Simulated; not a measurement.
**RbBrCl2: a short molecular-dynamics run**

What does RbBrCl2 do over 60 steps of 1.5 fs under a Langevin thermostat at 1200 K? The cell is a partly substituted structure of 4 atoms, taken as it stands, without a relaxation.

Method: DFT PBE, plane waves, PAW, scalar-relativistic, no spin polarisation.

## 1. Starting point

The cell holds 4 atoms (BrCl2Rb): a = 5.296 Å, b = 5.127 Å, c = 5.066 Å, α = 73.43°, β = 69.51°, γ = 72.49°.

Structure file:

```
Br Rb Cl
1.0
     5.29479   -0.11220    0.03874
     1.64675    4.85347   -0.12420
     1.76170    1.04638    4.63277
Br Rb Cl
1 1 2
Direct
  0.51631 0.49229 0.53647
  0.96243 0.95957 0.01936
  0.26079 0.25616 0.30987
  0.72467 0.72210 0.68334
```

## 2. The run

The input, input.yaml:

```yaml
crystal:
  lattice:
    - [5.294786, -0.112198, 0.038739]
    - [1.64675, 4.853472, -0.1242]
    - [1.761701, 1.046385, 4.632769]
  atoms:
    - { symbol: Br, position: [0.516306, 0.492294, 0.53647] }
    - { symbol: Rb, position: [0.962426, 0.959569, 0.019358] }
    - { symbol: Cl, position: [0.260794, 0.256161, 0.309874] }
    - { symbol: Cl, position: [0.724667, 0.722096, 0.683341] }
kpoints:
  mp_grid: { grid: [3, 3, 3] }
magnetization:
  spin_polarized: false
scf:
  occupations: { method: fermi_dirac, width: 0.05 }
hamiltonian:
  pseudopotentials: { kind: paw }
  xc: pbe
basis:
  ecutwfc: 420
md:
  timestep: 1.5
  n_steps: 60
  ensemble: nvt_langevin
  temperature: 1200.0
  initial_velocities: maxwell_boltzmann
  seed: 961689
```

Launch:

```
$ dft run input.yaml --threads 2 --pin off --max-ram 2560MiB --backend cpu --events-out ev --progress --plain --runs-dir out
```

Standard output (excerpt; [...] marks lines left out):

```text
Warning: md: disabling space-group detection — thermal motion breaks the input geometry's symmetry, so no spatial operation reduces the k-mesh or symmetrises the density; time reversal is kept, so that k and −k are solved as one point where they differ and the mesh holds both, and exact [...]
Warning: RAYON_NUM_THREADS=2 ignored (pool sized by the plan → 2); use --threads N
[...]
Pseudopotentials: kind: paw
Pseudopotential: Br, paw, valence charge 7, recommended cutoff 420 eV (normal), Br.paw
Pseudopotential: Rb, paw, valence charge 9, recommended cutoff 420 eV (normal), Rb.paw
Pseudopotential: Cl, paw, valence charge 7, recommended cutoff 420 eV (normal), Cl.paw
Functional definition: PBE
[...]
Crystal: 4 atoms, lattice volume = 120.357 Å³
Basis set: ecut = 420 eV, 2353 PW (Γ), exchange–correlation on 72×72×72 points (8 copies of the dense FFT grid, shifted against one another)
Bands: 19, of which v1, the nominal top of the filled ones, is band 15 counted from 1 (14 counted from 0)
Symmetry: 1 space group operations
k-points: 14 of 27 (time reversal used)
[...]
SCF iter   1: F=—  HF=-8213.340692 eV  |F-HF|=—  |Δ(HF+E_count)|=         —  Δρ=1.61e-3  dr2=3.99e-3  ethr=1.77e-3  ⟨swp⟩=6.3  Hψ=1552  notcnv=0
[...]
md step     0: t =     0.00 fs  T =   900.0 K  F+E_penalty+E_count = -8213.34025536 eV  E_kin = 0.465336 eV  (7 SCF iters)
[...]
md step    15: t =    22.50 fs  T =   921.3 K  F+E_penalty+E_count = -8213.47744290 eV  E_kin = 0.476370 eV  (4 SCF iters)
[...]
md step    30: t =    45.00 fs  T =   941.5 K  F+E_penalty+E_count = -8213.49107022 eV  E_kin = 0.486791 eV  (7 SCF iters)
[...]
md step    45: t =    67.50 fs  T =   498.2 K  F+E_penalty+E_count = -8213.35608836 eV  E_kin = 0.257603 eV  (4 SCF iters)
[...]
md step    59: t =    88.50 fs  T =   597.7 K  F+E_penalty+E_count = -8213.39211965 eV  E_kin = 0.309040 eV  (4 SCF iters)
[...]
md step    60: t =    90.00 fs  T =   608.2 K  F+E_penalty+E_count = -8213.39401052 eV  E_kin = 0.314480 eV  (6 SCF iters)
SCF converged after 6 iterations
Free energy (F): -8213.394011 eV
[...]
E sigma→0 (E₀):  -8213.394011 eV
Fermi energy:    3.468619 eV
[...]
--- Forces (eV/Å), atoms counted from 1 ---
  atom   1  Br     0.86302773    -0.19659871    -0.38746249
  atom   2  Rb    -0.12947867     0.20574135    -0.09103757
  atom   3  Cl    -0.37278765     0.04412873     0.22830205
  atom   4  Cl    -0.36073832    -0.05326860     0.25021655
[...]
--- MD trajectory: 60 steps, t = 0.0 → 90.0 fs ---
  final state: T = 608.2 K   F+E_penalty+E_count = -8213.39401052 eV   E_kin = 0.314480 eV
```

Wall time 65 s (2 threads of an Arm CPU, shared host); peak memory 0.34 GiB.

## 3. Frames and traces

The trajectory, every 3 steps (energies from step 0); msd is the mean square displacement from the start, the centre of mass held:

| time (fs) | T (K) | potential energy change (meV/atom) | msd Br (Å²) | msd Cl (Å²) | msd Rb (Å²) |
| --- | --- | --- | --- | --- | --- |
| 0.0 | 900 | 0.0 | 0.000 | 0.000 | 0.000 |
| 4.5 | 955 | -10.7 | 0.001 | 0.001 | 0.000 |
| 9.0 | 913 | -20.1 | 0.003 | 0.005 | 0.002 |
| 13.5 | 838 | -26.0 | 0.006 | 0.011 | 0.003 |
| 18.0 | 791 | -30.8 | 0.010 | 0.019 | 0.005 |
| 22.5 | 921 | -34.3 | 0.016 | 0.029 | 0.007 |
| 27.0 | 1022 | -38.4 | 0.023 | 0.040 | 0.011 |
| 31.5 | 1265 | -43.4 | 0.035 | 0.050 | 0.016 |
| 36.0 | 1566 | -46.7 | 0.050 | 0.059 | 0.024 |
| 40.5 | 1281 | -43.9 | 0.068 | 0.068 | 0.034 |
| 45.0 | 941 | -37.7 | 0.085 | 0.076 | 0.045 |
| 49.5 | 605 | -28.4 | 0.099 | 0.085 | 0.055 |
| 54.0 | 351 | -20.3 | 0.109 | 0.094 | 0.062 |
| 58.5 | 410 | -14.9 | 0.119 | 0.098 | 0.068 |
| 63.0 | 421 | -7.5 | 0.132 | 0.101 | 0.074 |
| 67.5 | 498 | -4.0 | 0.143 | 0.100 | 0.079 |
| 72.0 | 885 | -4.8 | 0.158 | 0.090 | 0.088 |
| 76.5 | 722 | -7.3 | 0.170 | 0.079 | 0.099 |
| 81.0 | 644 | -9.5 | 0.178 | 0.071 | 0.107 |
| 85.5 | 528 | -12.0 | 0.181 | 0.066 | 0.116 |
| 90.0 | 608 | -13.4 | 0.184 | 0.062 | 0.123 |

time (fs), T (K) and a bar:
```
      0.0        900 ###############
      4.5        955 ################
      7.5        894 ##############
     12.0        782 ###########
     15.0        717 ##########
     19.5        852 #############
     24.0       1067 ###################
     27.0       1022 ##################
     31.5       1265 ########################
     34.5       1496 ##############################
     39.0       1344 ##########################
     43.5        925 ###############
     46.5        843 #############
     51.0        457 ###
     55.5        341 
     58.5        410 ##
     63.0        421 ##
     66.0        373 #
     70.5        734 ##########
     75.0        766 ###########
     78.0        565 ######
     82.5        524 #####
     85.5        528 #####
     90.0        608 #######
```

## 4. Positions and forces

Positions (Å) and forces (eV/Å):

```xyz
4
Lattice="5.295 -0.112 0.039 1.647 4.853 -0.124 1.762 1.046 4.633" Properties=species:S:1:pos:R:3:forces:R:3 pbc="T T T" time_fs=12.0 T=782 dE=-0.0976
Br    4.418    2.904    2.428   -0.513   -0.275   -0.471
Rb    6.747    4.542    0.016    0.280    0.220    0.005
Cl    2.377    1.597    1.352    0.646    0.291    0.407
Cl    6.249    4.148    3.200   -0.413   -0.236    0.059
4
Lattice="5.295 -0.112 0.039 1.647 4.853 -0.124 1.762 1.046 4.633" Properties=species:S:1:pos:R:3:forces:R:3 pbc="T T T" time_fs=22.5 T=921 dE=-0.1372
Br    4.372    2.925    2.426   -0.211   -0.174   -0.360
Rb    6.772    4.529    0.033    0.301    0.268    0.070
Cl    2.434    1.653    1.329    0.580    0.279    0.470
Cl    6.265    4.164    3.296   -0.670   -0.373   -0.180
4
Lattice="5.295 -0.112 0.039 1.647 4.853 -0.124 1.762 1.046 4.633" Properties=species:S:1:pos:R:3:forces:R:3 pbc="T T T" time_fs=33.0 T=1308 dE=-0.1798
Br    4.309    2.936    2.431    0.153   -0.087   -0.186
Rb    6.816    4.490    0.059    0.272    0.297    0.094
Cl    2.519    1.689    1.354    0.258    0.127    0.359
Cl    6.257    4.177    3.368   -0.684   -0.338   -0.267
4
Lattice="5.295 -0.112 0.039 1.647 4.853 -0.124 1.762 1.046 4.633" Properties=species:S:1:pos:R:3:forces:R:3 pbc="T T T" time_fs=45.0 T=941 dE=-0.1508
Br    4.224    2.948    2.441    0.810    0.181    0.094
Rb    6.885    4.435    0.081    0.139    0.296    0.069
Cl    2.621    1.707    1.388   -0.516   -0.353   -0.032
Cl    6.223    4.185    3.383   -0.433   -0.124   -0.132
4
Lattice="5.295 -0.112 0.039 1.647 4.853 -0.124 1.762 1.046 4.633" Properties=species:S:1:pos:R:3:forces:R:3 pbc="T T T" time_fs=57.0 T=349 dE=-0.0674
Br    4.172    2.940    2.462    1.225    0.468    0.270
Rb    6.928    4.410    0.105    0.025    0.296    0.038
Cl    2.673    1.714    1.375   -1.029   -0.752   -0.298
Cl    6.180    4.199    3.382   -0.221   -0.011   -0.011
4
Lattice="5.295 -0.112 0.039 1.647 4.853 -0.124 1.762 1.046 4.633" Properties=species:S:1:pos:R:3:forces:R:3 pbc="T T T" time_fs=67.5 T=498 dE=-0.0158
Br    4.136    2.930    2.493    1.343    0.497    0.203
Rb    6.966    4.404    0.115   -0.018    0.289    0.034
Cl    2.702    1.686    1.355   -1.054   -0.745   -0.290
Cl    6.191    4.218    3.360   -0.271   -0.041    0.053
4
Lattice="5.295 -0.112 0.039 1.647 4.853 -0.124 1.762 1.046 4.633" Properties=species:S:1:pos:R:3:forces:R:3 pbc="T T T" time_fs=78.0 T=565 dE=-0.0320
Br    4.112    2.940    2.504    1.158    0.181   -0.102
Rb    7.023    4.403    0.138   -0.080    0.248   -0.025
Cl    2.687    1.613    1.347   -0.728   -0.375   -0.047
Cl    6.200    4.207    3.297   -0.350   -0.054    0.174
4
Lattice="5.295 -0.112 0.039 1.647 4.853 -0.124 1.762 1.046 4.633" Properties=species:S:1:pos:R:3:forces:R:3 pbc="T T T" time_fs=90.0 T=608 dE=-0.0538
Br    4.118    2.946    2.507    0.863   -0.197   -0.387
Rb    7.073    4.398    0.172   -0.129    0.206   -0.091
Cl    2.664    1.524    1.329   -0.373    0.044    0.228
Cl    6.181    4.170    3.260   -0.361   -0.053    0.250
```

## 5. What came out

| quantity | value |
| --- | --- |
| length | 60 steps of 1.5 fs |
| temperature, first and last step | 900 and 608 K |
| temperature, second half | mean 568 K, from 309 to 941 K |
| potential energy, second half | -14 meV/atom from the start |
| mean square displacement, second half | Br 0.142, Cl 0.085, Rb 0.083 Å² |

In words: Against a set 1200 K the second half averages 568 K with a spread of 165 K (in equilibrium 4 atoms would scatter by about 490 K, over a far longer run). The farthest move is 0.43 Å, and the typical spacing of atoms 2.5 Å: no atom has changed site so far. Averages from a run of 90 fs with 4 atoms are rough. The k-mesh is coarse for this cell.
